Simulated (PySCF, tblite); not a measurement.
# C₄H₉B₂FSi: geometry, infrared bands and NMR shifts

Wanted: the infrared bands and NMR shifts of C₄H₉B₂FSi (`B[Si@@H](BF)[C@H]1C=C1C`), by calculation.

The runs use tblite 0.8.0 and PySCF 2.14.0, with density-fitted response routines of our own; the level of theory stands in each step. All values are computed, except where a source is named. Atoms are numbered from 0 throughout.

## Step 1: The molecule as given

17 atoms, charge 0, multiplicity 1; geometry from: force field or distance geometry start.

Bonds of the start (Å): B0–Si1 1.96, Si1–B2 1.92, B2–F3 1.45, Si1–C4 1.84, C4–C5 1.49, C5–C6 1.31, C6–C7 1.51, C6–C4 1.47, B0–H8 1.16, B0–H9 1.19, Si1–H10 1.48, B2–H11 1.20, C4–H12 1.11, C5–H13 1.09, C7–H14 1.11, C7–H15 1.11, C7–H16 1.11.

## Step 2: Relaxing the molecule with GFN2-xTB

The job: settings as JSON, then the geometry in Å.

```
{"job": {"kind": "relax", "xc": "GFN2-xTB", "basis": "xTB"}, "charge": 0, "multiplicity": 1}
B     -1.928400    -1.178400    -1.475300
Si    -1.268200     0.416900    -0.558000
B     -1.739300     0.247500     1.300500
F     -2.114100    -1.073900     1.770900
C      0.534600     0.566000    -0.881400
C      1.258400     1.619200    -0.115500
C      1.560800     0.372200     0.159800
C      2.347100    -0.649000     0.949200
H     -1.338000    -1.584000    -2.389100
H     -2.744300    -1.842300    -0.917600
H     -1.927700     1.602200    -1.143000
H     -2.415700     1.120900     1.780000
H      0.880200     0.396700    -1.918000
H      1.397900     2.687400     0.044500
H      1.623500    -1.084600     1.673400
H      3.193800    -0.164000     1.468200
H      2.672400    -1.440600     0.241400
```

On the command line:

```bash
$ OMP_NUM_THREADS=1 python probes_run.py task.json out
```

This one command runs all jobs of the session in turn.

The program printed:

```text
step      E/eV     max force
  0    -597.21063    3.182
  1    -597.58053    1.634
  2    -597.65322    2.508
  3    -597.74650    1.046
  4    -597.78768    0.636
  5    -597.84986    0.725
  6    -597.88157    0.663
  7    -597.90472    0.412
  8    -597.91521    0.366
  9    -597.92565    0.363
 10    -597.93642    0.292
 11    -597.94519    0.205
 12    -597.95147    0.173
 13    -597.95556    0.159
 14    -597.95882    0.139
 15    -597.96192    0.134
 16    -597.96508    0.162
 17    -597.96867    0.213
 18    -597.97244    0.173
 19    -597.97591    0.148
 20    -597.97924    0.119
 21    -597.98274    0.155
 22    -597.98591    0.162
 23    -597.98812    0.119
 24    -597.98965    0.096
 25    -597.99134    0.131
 26    -597.99404    0.164
 27    -597.99772    0.160
 28    -598.00119    0.120
 29    -598.00349    0.106
 30    -598.00521    0.100
 31    -598.00719    0.117
 32    -598.00961    0.138
 33    -598.01199    0.127
 34    -598.01408    0.101
 35    -598.01620    0.145
 36    -598.01862    0.148
 37    -598.02105    0.148
 38    -598.02240    0.181
 39    -598.02388    0.096
 40    -598.02499    0.103
 41    -598.02771    0.122
 42    -598.02906    0.116
 43    -598.03047    0.083
 44    -598.03123    0.066
 45    -598.03196    0.062
 46    -598.03261    0.075
 47    -598.03336    0.091
 48    -598.03410    0.075
 49    -598.03478    0.064
 50    -598.03538    0.082
 51    -598.03605    0.098
 52    -598.03694    0.102
 53    -598.03811    0.091
 54    -598.03933    0.097
 55    -598.04030    0.103
 56    -598.04145    0.082
 57    -598.04286    0.100
 58    -598.04532    0.103
 59    -598.04701    0.108
 60    -598.04909    0.123
 61    -598.05127    0.119
 62    -598.05380    0.108
 63    -598.05567    0.097
 64    -598.05564    0.168
 65    -598.05703    0.079
 66    -598.05742    0.048
 67    -598.05817    0.042
 68    -598.05889    0.050
 69    -598.05953    0.064
 70    -598.06017    0.058
 71    -598.06095    0.057
 72    -598.06199    0.071
 73    -598.06302    0.067
 74    -598.06390    0.079
 75    -598.06469    0.081
 76    -598.06578    0.078
 77    -598.06703    0.101
 78    -598.06797    0.080
 79    -598.06863    0.078
 80    -598.06943    0.074
 81    -598.07035    0.087
 82    -598.07151    0.075
 83    -598.07254    0.084
 84    -598.07363    0.080
 85    -598.07472    0.092
 86    -598.07637    0.126
 87    -598.07839    0.126
 88    -598.07953    0.097
 89    -598.08022    0.070
 90    -598.08100    0.074
 91    -598.08203    0.084
 92    -598.08301    0.067
 93    -598.08392    0.074
 94    -598.08423    0.109
 95    -598.08497    0.093
 96    -598.08559    0.071
 97    -598.08699    0.052
 98    -598.08757    0.049
 99    -598.08800    0.058
100    -598.08841    0.068
101    -598.08912    0.080
102    -598.09004    0.085
103    -598.09080    0.069
104    -598.09119    0.062
105    -598.09156    0.050
106    -598.09186    0.053
107    -598.09216    0.057
108    -598.09248    0.069
109    -598.09270    0.065
110    -598.09283    0.021
111    -598.09290    0.014
112    -598.09294    0.013
113    -598.09298    0.020
114    -598.09301    0.015
115    -598.09306    0.020
116    -598.09314    0.026
117    -598.09325    0.028
118    -598.09336    0.029
119    -598.09348    0.030
120    -598.09358    0.025
121    -598.09367    0.019
122    -598.09374    0.021
123    -598.09379    0.015
124    -598.09381    0.012
125    -598.09383    0.012
126    -598.09386    0.012
127    -598.09389    0.015
128    -598.09392    0.018
129    -598.09395    0.013
130    -598.09398    0.019
131    -598.09401    0.021
132    -598.09405    0.019
133    -598.09409    0.017
134    -598.09413    0.016
135    -598.09417    0.014
136    -598.09421    0.016
137    -598.09425    0.018
138    -598.09429    0.018
139    -598.09432    0.019
140    -598.09437    0.018
141    -598.09443    0.024
142    -598.09450    0.022
143    -598.09457    0.024
144    -598.09464    0.017
145    -598.09472    0.019
146    -598.09484    0.024
147    -598.09497    0.025
148    -598.09508    0.020
149    -598.09514    0.019
150    -598.09521    0.017
151    -598.09527    0.015
152    -598.09534    0.017
153    -598.09540    0.016
154    -598.09544    0.019
155    -598.09549    0.020
156    -598.09554    0.017
157    -598.09559    0.016
158    -598.09564    0.017
159    -598.09571    0.020
160    -598.09579    0.021
161    -598.09587    0.020
162    -598.09592    0.015
163    -598.09596    0.012
164    -598.09598    0.010
```

Relaxation path: (not every step is listed)

```csv
step,energy from step 0 (eV),largest force (eV/Å)
0,0.0000,3.1822
1,-0.3699,1.6338
2,-0.4426,2.5078
3,-0.5359,1.0464
4,-0.5770,0.6360
5,-0.6392,0.7245
6,-0.6709,0.6626
7,-0.6941,0.4117
8,-0.7046,0.3663
23,-0.7775,0.1189
38,-0.8118,0.1806
53,-0.8275,0.0912
68,-0.8483,0.0503
83,-0.8619,0.0837
98,-0.8769,0.0492
113,-0.8823,0.0205
128,-0.8833,0.0182
143,-0.8839,0.0242
158,-0.8850,0.0172
159,-0.8851,0.0196
160,-0.8852,0.0209
161,-0.8852,0.0198
162,-0.8853,0.0151
163,-0.8853,0.0124
164,-0.8854,0.0104
```

Close pairs (by a distance rule), those that changed most:

```csv
bond,before (Å),after (Å),change (Å)
B2–F3,1.452,1.321,-0.131
Si1–C4,1.838,1.911,+0.074
Si1–B2,1.925,1.983,+0.059
C6–C7,1.511,1.464,-0.048
C4–C6,1.475,1.515,+0.040
C5–H13,1.089,1.061,-0.028
C4–C5,1.490,1.517,+0.028
B2–H11,1.204,1.179,-0.025
```

The final coordinates are the input of the step that follows.

## Step 3: Harmonic vibrations with GFN2-xTB

The job: settings as JSON, then the geometry in Å.

```
{"job": {"kind": "ir", "xc": "GFN2-xTB", "basis": "xTB"}, "charge": 0, "multiplicity": 1}
B     -1.893775    -1.331329    -1.449234
Si    -1.361518     0.378902    -0.659983
B     -1.778420     0.314233     1.277886
F     -1.002125    -0.387136     2.083737
C      0.503645     0.731118    -0.884134
C      1.269918     1.666238     0.033009
C      1.525023     0.405350     0.185713
C      2.210743    -0.713918     0.833607
H     -1.213182    -2.282017    -1.389337
H     -2.941742    -1.467435    -1.952848
H     -2.026661     1.556386    -1.278417
H     -2.708629     0.797861     1.818165
H      0.860480     0.676975    -1.916172
H      1.415038     2.686192     0.287516
H      1.498060    -1.272684     1.441176
H      3.015001    -0.355122     1.474829
H      2.621147    -1.391585     0.084574
```

The program printed:

```text
mode    cm-1     km/mol
  1      26.3      0.36
  2      52.3      0.96
  3      82.2      0.57
  4      97.2      0.05
  5     102.5      0.33
  6     116.1      0.28
  7     136.9      1.06
  8     178.7      2.35
  9     270.6      3.57
 10     305.0      2.71
 11     329.8      9.37
 12     407.2     15.23
 13     551.5     29.78
 14     579.9     20.75
 15     613.3      0.25
 16     631.7     16.48
 17     656.3     76.14
 18     682.1     19.93
 19     683.5      4.00
 20     717.4      2.26
 21     734.3    131.54
 22     752.4     13.96
 23     914.2      2.88
 24     996.1      7.24
 25    1015.1     11.77
 26    1040.4      8.06
 27    1061.0     59.77
 28    1071.2     10.44
 29    1182.0     73.95
 30    1187.6     15.74
 31    1237.3    269.34
 32    1280.5     32.57
 33    1388.4      5.38
 34    1460.7      6.20
 35    1464.2      4.76
 36    1901.3     21.64
 37    2072.7    414.53
 38    2563.8    177.98
 39    2633.1     83.93
 40    2661.2    119.16
 41    2890.4     86.89
 42    2993.6     14.84
 43    3004.7     16.54
 44    3013.3     32.59
 45    3236.1     11.82
```

Which atoms move in the most intense modes:

```csv
cm⁻¹,km/mol,atoms
656,76.1,"H13 42 %, H10 22 %, C5 13 %"
734,131.5,"H10 32 %, Si1 15 %, C4 12 %, H9 11 %"
1237,269.3,"B2 63 %, F3 25 %"
2073,414.5,H10 97 %
2564,178.0,H11 92 %
2633,83.9,"H8 53 %, H9 42 %"
2661,119.2,"H9 50 %, H8 39 %, B0 11 %"
2890,86.9,H12 93 %
```

## Step 4: Shielding tensors: PBE0/pcSseg-1

Same as in step 3 but for these lines:

```diff
@@ -1,2 +1,2 @@
-{"job": {"kind": "ir", "xc": "GFN2-xTB", "basis": "xTB"}, "charge": 0, "multiplicity": 1}
+{"job": {"kind": "nmr", "xc": "PBE0", "basis": "pcSseg-1"}, "charge": 0, "multiplicity": 1}
 B     -1.893775    -1.331329    -1.449234
```

Level: GIAO PBE0/pcSseg-1 NMR shielding, non-relativistic, gas phase.

The program printed:

```text
coarse grid: 14808 points
cycle   1  E = -596.1434495601  dE =  8.376e-01  |g| = 5.109e-01  |ddm| = 3.728e+00
cycle   2  E = -596.1023829162  dE =  4.107e-02  |g| = 7.350e-01  |ddm| = 1.009e+00
cycle   3  E = -596.1980024913  dE = -9.562e-02  |g| = 7.772e-02  |ddm| = 6.202e-01
cycle   4  E = -596.1990477814  dE = -1.045e-03  |g| = 2.938e-02  |ddm| = 8.516e-02
cycle   5  E = -596.1992267502  dE = -1.790e-04  |g| = 9.136e-03  |ddm| = 3.761e-02
cycle   6  E = -596.1992454501  dE = -1.870e-05  |g| = 4.287e-03  |ddm| = 1.424e-02
cycle   7  E = -596.1992499895  dE = -4.539e-06  |g| = 8.272e-04  |ddm| = 4.616e-03
final grid: 139128 points
cycle   8  E = -596.2497442188  dE = -5.165e-05  |g| = 7.208e-03  |ddm| = 3.208e-02
cycle   9  E = -596.2497389391  dE =  5.280e-06  |g| = 8.590e-03  |ddm| = 1.741e-02
cycle  10  E = -596.2497579898  dE = -1.905e-05  |g| = 1.707e-03  |ddm| = 9.698e-03
cycle  11  E = -596.2497586853  dE = -6.955e-07  |g| = 3.460e-04  |ddm| = 1.835e-03
cycle  12  E = -596.2497587120  dE = -2.675e-08  |g| = 1.196e-04  |ddm| = 5.334e-04
cycle  13  E = -596.2497587160  dE = -3.953e-09  |g| = 3.155e-05  |ddm| = 1.637e-04
cycle  14  E = -596.2497587162  dE = -2.301e-10  |g| = 7.890e-06  |ddm| = 4.172e-05
converged SCF energy = -596.2497587162

GIAO shielding tensors (ppm)
atom      isotropic    diamagn.    paramagn.     s11        s22        s33       span
  0 B      -20.324     196.597    -216.920   -155.515    -53.206    147.750    303.266
  1 Si     401.757     881.947    -480.190    355.683    407.800    441.787     86.104
  2 B       22.358     190.505    -168.147    -76.316     57.022     86.368    162.684
  3 F       93.070     471.767    -378.697   -201.780    -60.377    541.366    743.146
  4 C      176.519     246.140     -69.622    133.984    152.602    242.970    108.985
  5 C       75.603     257.226    -181.623    -62.840    118.400    171.249    234.089
  6 C       52.999     262.053    -209.054    -95.644     84.499    170.141    265.785
  7 C      171.640     248.063     -76.423    156.056    173.014    185.851     29.795
  8 H       20.723      30.563      -9.839      6.153     27.868     28.149     21.996
  9 H       20.736      29.439      -8.703      7.208     26.954     28.045     20.837
 10 H       27.060      29.334      -2.274     23.278     25.985     31.917      8.639
 11 H       25.155      28.510      -3.355     22.389     24.464     28.612      6.223
 12 H       30.794      31.303      -0.509     24.052     27.840     40.491     16.440
 13 H       25.058      34.914      -9.857     21.007     25.613     28.553      7.546
 14 H       28.797      30.690      -1.893     24.359     27.328     34.705     10.347
 15 H       29.045      26.644       2.400     24.546     27.473     35.115     10.569
 16 H       29.168      28.864       0.304     25.138     26.843     35.523     10.385
```

Wall time 56 s (1 thread of Arm Neoverse N1, shared host); peak memory 0.8 GiB.

Shifts follow as δ = σ(reference) − σ, with reference shieldings (ppm) from runs at the same level and on the same kind of geometry: ¹H TMS 31.72, ¹³C TMS 186.9, ²⁹Si TMS 349.2, ¹⁹F CFCl3 170.9, ¹¹B BF3·OEt2 100.1. The references are single molecules in the gas phase, so shifts against H2O, NH3, PH3, H3PO4 or CFCl3 are not on the usual liquid scales and can be off by tens of ppm. Atoms listed in one row are averaged.

```csv
atoms,environment,σ (ppm),δ (ppm),δ scaled to CDCl3
C6,fully substituted alkene carbon,53.0,133.9,128.8
C5,alkene CH,75.6,111.3,106.7
C7,allylic methyl carbon,171.6,15.3,13.0
C4,three-membered-ring carbon,176.5,10.4,8.2
"H8, H9",hydrogen on a boron bonded to Si,20.73,10.99,–
H13,hydrogen on an alkene CH,25.06,6.66,6.38
H11,"hydrogen on a boron bonded to F, Si",25.16,6.56,–
H10,"hydrogen on a silicon bonded to C, 2 B",27.06,4.66,–
"H14, H15, H16",hydrogen on an allylic methyl carbon,29.00,2.71,2.66
H12,hydrogen on a three-membered-ring carbon,30.79,0.92,0.98
B0,"boron bonded to Si, 2 H",-20.3,120.4,–
B2,"boron bonded to F, Si, H",22.4,77.7,–
Si1,"silicon bonded to C, 2 B, H",401.8,-52.6,–
F3,fluorine bonded to B,93.1,77.9,–
```

The scaled column applies a straight-line fit of computed shieldings to shifts measured in CDCl3, and one for carbons that bear F (root-mean-square error 0.16 ppm for H, 1.9 ppm for C).

The run also stored atomic charges by several schemes (e):

```csv
atoms,Mulliken,IAO,Hirshfeld,ESP fit
B0,-0.14,-0.20,0.08,0.36
Si1,0.37,0.53,0.19,-0.07
B2,0.28,0.19,0.16,0.47
F3,-0.28,-0.29,-0.11,-0.25
C4,-0.43,-0.38,-0.14,0.01
C5,-0.14,-0.19,-0.07,-0.35
C6,-0.10,0.04,0.01,0.15
C7,-0.18,-0.44,-0.10,-0.52
```

Mayer bond orders: B0–Si1 1.01, Si1–B2 0.93, B2–F3 1.11, Si1–C4 0.84, C4–C5 0.91, C5–C6 1.69, C6–C7 1.12, C6–C4 0.89.

Ring of atoms C4, C5, C6: NICS(0) -28.9, NICS(1) -5.4, NICS(1)zz -14.0 ppm (means of both faces).

In rings of three or four atoms NICS is ruled by the nearby σ bonds, so it says little on aromaticity.

## Step 5: Outcome

| quantity | value |
| --- | --- |
| strongest single infrared mode (GFN2-xTB) | 2073 cm⁻¹, 415 km/mol |
| zero-point energy (GFN2-xTB) | 72.9 kcal/mol |
| ¹³C shifts against TMS (PBE0/pcSseg-1) | 133.9, 111.3, 15.3, 10.4 ppm |
| ¹H shifts against TMS (PBE0/pcSseg-1, means over atoms taken as alike) | 10.99, 6.66, 6.56, 4.66, 2.71, 0.92 ppm |
| ¹¹B shifts against BF3·OEt2 (PBE0/pcSseg-1) | 120.4, 77.7 ppm |
| ²⁹Si shifts against TMS (PBE0/pcSseg-1) | -52.6 ppm |
| ¹⁹F shifts against CFCl3 (PBE0/pcSseg-1) | 77.9 ppm |

What this shows: Over 164 steps the energy fell by 0.885 eV; of the close pairs, B2–F3 changed most, 1.452 to 1.321 Å. No mode is imaginary among the 45: a minimum at this level. The strongest single mode, at 2073 cm⁻¹, moves mainly H10. Unscaled tight-binding wavenumbers are off by several per cent, some by more. Its intensities can rank the bands wrongly. At PBE0/pcSseg-1: Shielding is most anisotropic at F3 (span 743 ppm, paramagnetic term -379 ppm).
